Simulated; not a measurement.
# Hf2Mg3Cu: one candidate of a structure search

Aim: relax a trial structure of Hf2Mg3Cu and see where it ends.

Program: an electronic-structure code. Level of theory: DFT PBE, scalar-relativistic, plane waves, PAW. These are calculated values, not measurements.

### 1 The structure to begin with

Symmetry: P6/mmm, No. 191, hexagonal system. Conventional cell: a = 4.386 Å, b = 4.386 Å, c = 7.013 Å, α = 90.00°, β = 90.00°, γ = 120.00°. Mg (site symmetry mmm) has 4 Mg at 2.19 Å and 4 Hf at 2.45 Å in its first shell of neighbours. Hf (site symmetry 6mm) has 1 Hf at 2.17 Å and 1 Cu at 2.42 Å and 6 Mg at 2.45 Å in its first shell of neighbours. Around Cu (site symmetry 6/mmm) lie 2 Hf at 2.42 Å.

Structure file:

```cif
data_structure
_symmetry_space_group_name_H-M 'P 1'
_symmetry_Int_Tables_number 1
_cell_length_a 4.3861
_cell_length_b 4.3861
_cell_length_c 7.0131
_cell_angle_alpha 90.000
_cell_angle_beta 90.000
_cell_angle_gamma 120.000
_cell_volume 116.84
loop_
_atom_site_label
_atom_site_type_symbol
_atom_site_fract_x
_atom_site_fract_y
_atom_site_fract_z
_atom_site_occupancy
Mg1 Mg 0.50000 0.00000 0.00000 1
Mg2 Mg 0.00000 0.50000 0.00000 1
Mg3 Mg 0.50000 0.50000 0.00000 1
Hf1 Hf 0.00000 0.00000 0.15482 1
Hf2 Hf 0.00000 0.00000 0.84518 1
Cu1 Cu 0.00000 0.00000 0.50000 1
```

Recipe of the guess: random cell by space group and Wyckoff sites (P6/mmm, No. 191). Lengths come from tabulated atomic sizes and are only a guess.

### 2 The guess as it stands, on a coarse mesh

input.yaml reads:

```yaml
crystal:
  lattice:
    - [4.38609973, 0.0, 0.0]
    - [-2.19304986, 3.79847379, 0.0]
    - [0.0, 0.0, 7.013091]
  atoms:
    - { symbol: Mg, position: [0.5, 0.0, 0.0] }
    - { symbol: Mg, position: [0.0, 0.5, 0.0] }
    - { symbol: Mg, position: [0.5, 0.5, 0.0] }
    - { symbol: Hf, position: [0.0, 0.0, 0.15482401] }
    - { symbol: Hf, position: [0.0, 0.0, 0.84517599] }
    - { symbol: Cu, position: [0.0, 0.0, 0.5] }
basis:
  ecutwfc: 420
kpoints:
  mp_grid: { grid: [6, 6, 4] }
hamiltonian:
  xc: pbe
scf:
  occupations: { method: gaussian, width: 0.1 }
  lower_state_search: "off"
output:
  forces: true
  stress: true
  eigenvalues: true
```

Launch:

```console
$ dft run input.yaml --threads 1 --pin off --max-ram 2560MiB --backend cpu --events-out ev --progress --plain --runs-dir out
```

The log of the run (excerpt; [...] marks lines left out):

```text
Warning: RAYON_NUM_THREADS=1 ignored (pool sized by the plan → 1); use --threads N
[...]
Pseudopotentials: kind: paw
Pseudopotential: Mg, paw, valence charge 10, recommended cutoff 420 eV (normal), Mg.paw
Pseudopotential: Hf, paw, valence charge 26, recommended cutoff 420 eV (normal), Hf.paw
Pseudopotential: Cu, paw, valence charge 19, recommended cutoff 420 eV (normal), Cu.paw
Functional definition: PBE
[...]
Crystal: 6 atoms, lattice volume = 116.841 Å³
Basis set: ecut = 420 eV, 2321 PW (Γ), exchange–correlation on 60×60×96 points (8 copies of the dense FFT grid, shifted against one another)
Bands: 61, of which v1, the nominal top of the filled ones, is band 51 counted from 1 (50 counted from 0)
[...]
SCF converged after 10 iterations
Free energy (F): -43817.401390 eV
[...]
E sigma→0 (E₀):  -43817.388009 eV
Entropy (-TS):   -0.026762 eV (-4.460 meV/atom)
Fermi energy:    11.563415 eV
[...]
--- Forces (eV/Å), atoms counted from 1 ---
  atom   1  Mg     0.00000000     0.00000000     0.00000000
  atom   2  Mg     0.00000000     0.00000000     0.00000000
  atom   3  Mg     0.00000000     0.00000000     0.00000000
  atom   4  Hf     0.00000000     0.00000000    11.91991739
  atom   5  Hf     0.00000000     0.00000000   -11.91991739
  atom   6  Cu     0.00000000     0.00000000     0.00000000
[...]
--- Stress (GPa, compression-positive) ---
       75.668753       0.000000       0.000000
        0.000000      75.668753       0.000000
        0.000000       0.000000      47.023433
  P = ⅓ Tr σ = 66.1203 GPa (661.203 kbar)
--- Band table (eV; the first three rows and the last of 21) ---
[...]
```

Run time: 19 s. Hardware: 1 thread of Intel Xeon at 2.50GHz (Skylake/Cascade Lake), shared host; peak memory 0.48 GiB.

From the probe: pressure 66.1 GPa, largest force 11.92 eV/Å, gap on this mesh none (metal). A guess like this is first relaxed loosely on the coarse mesh.

[end of part 1 of 3]
